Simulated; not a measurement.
# Nd2SiS: the cost of one run

Program: an electronic-structure code. Level of theory: DFT PBE, scalar-relativistic, plane waves, PAW; 4f electrons in the core of a trivalent norm-conserving potential. These are calculated values, not measurements.

**1. The structure to begin with**

The structure is tetragonal, space group P4/mmm (No. 123). Conventional cell: a = 4.430 Å, b = 4.430 Å, c = 4.324 Å, α = 90.00°, β = 90.00°, γ = 90.00°. Nd (site symmetry mmm) has 4 Si at 3.10 Å and 4 S at 3.10 Å and 4 Nd at 3.13 Å in its first shell of neighbours. Si (site symmetry 4/mmm) has 8 Nd at 3.10 Å and 4 S at 3.13 Å in its first shell of neighbours. S (site symmetry 4/mmm) has 8 Nd at 3.10 Å and 4 Si at 3.13 Å in its first shell of neighbours.

Structure file:

```cif
data_structure
_symmetry_space_group_name_H-M 'P4/mmm'
_symmetry_Int_Tables_number 123
_cell_length_a 4.4304
_cell_length_b 4.4304
_cell_length_c 4.3238
_cell_angle_alpha 90.000
_cell_angle_beta 90.000
_cell_angle_gamma 90.000
_cell_volume 84.87
loop_
_atom_site_label
_atom_site_type_symbol
_atom_site_symmetry_multiplicity
_atom_site_Wyckoff_symbol
_atom_site_fract_x
_atom_site_fract_y
_atom_site_fract_z
_atom_site_occupancy
Nd1 Nd 2 e 0.50000 0.00000 0.50000 1
Si1 Si 1 c 0.50000 0.50000 0.00000 1
S1 S 1 a 0.00000 0.00000 0.00000 1
```

Recipe of the guess: species swapped into a database cell of CuSnPd2 (P4/mmm, No. 123), with Si on the Cu sites, S on the Sn sites and Nd on the Pd sites. The dimensions are guesses.

**2. A first look at the guess**

File input.yaml:

```yaml
crystal:
  lattice:
    - [4.43036016, 0.0, 0.0]
    - [0.0, 4.43036016, 0.0]
    - [0.0, 0.0, 4.32379937]
  atoms:
    - { symbol: Nd, position: [0.5, 0.0, 0.5] }
    - { symbol: Nd, position: [0.0, 0.5, 0.5] }
    - { symbol: Si, position: [0.5, 0.5, 0.0] }
    - { symbol: S, position: [0.0, 0.0, 0.0] }
basis:
  ecutwfc: 660
kpoints:
  mp_grid: { grid: [4, 4, 4] }
hamiltonian:
  xc: pbe
  pseudopotentials:
    kind: paw
    paw: { Nd: "pseudopotentials/pbe/nc/lanthanide_3plus/Nd.nc.paw" }
scf:
  occupations: { method: gaussian, width: 0.1 }
  lower_state_search: "off"
output:
  forces: true
  stress: true
  eigenvalues: true
```

On the command line:

```
dft run input.yaml --threads 1 --pin off --max-ram 2560MiB --backend cpu --events-out ev --progress --plain --runs-dir out
```

What time and memory should one allow on 1 thread of Arm Neoverse V2, shared host?

About 4.6 s, with a peak of 0.36 GiB.
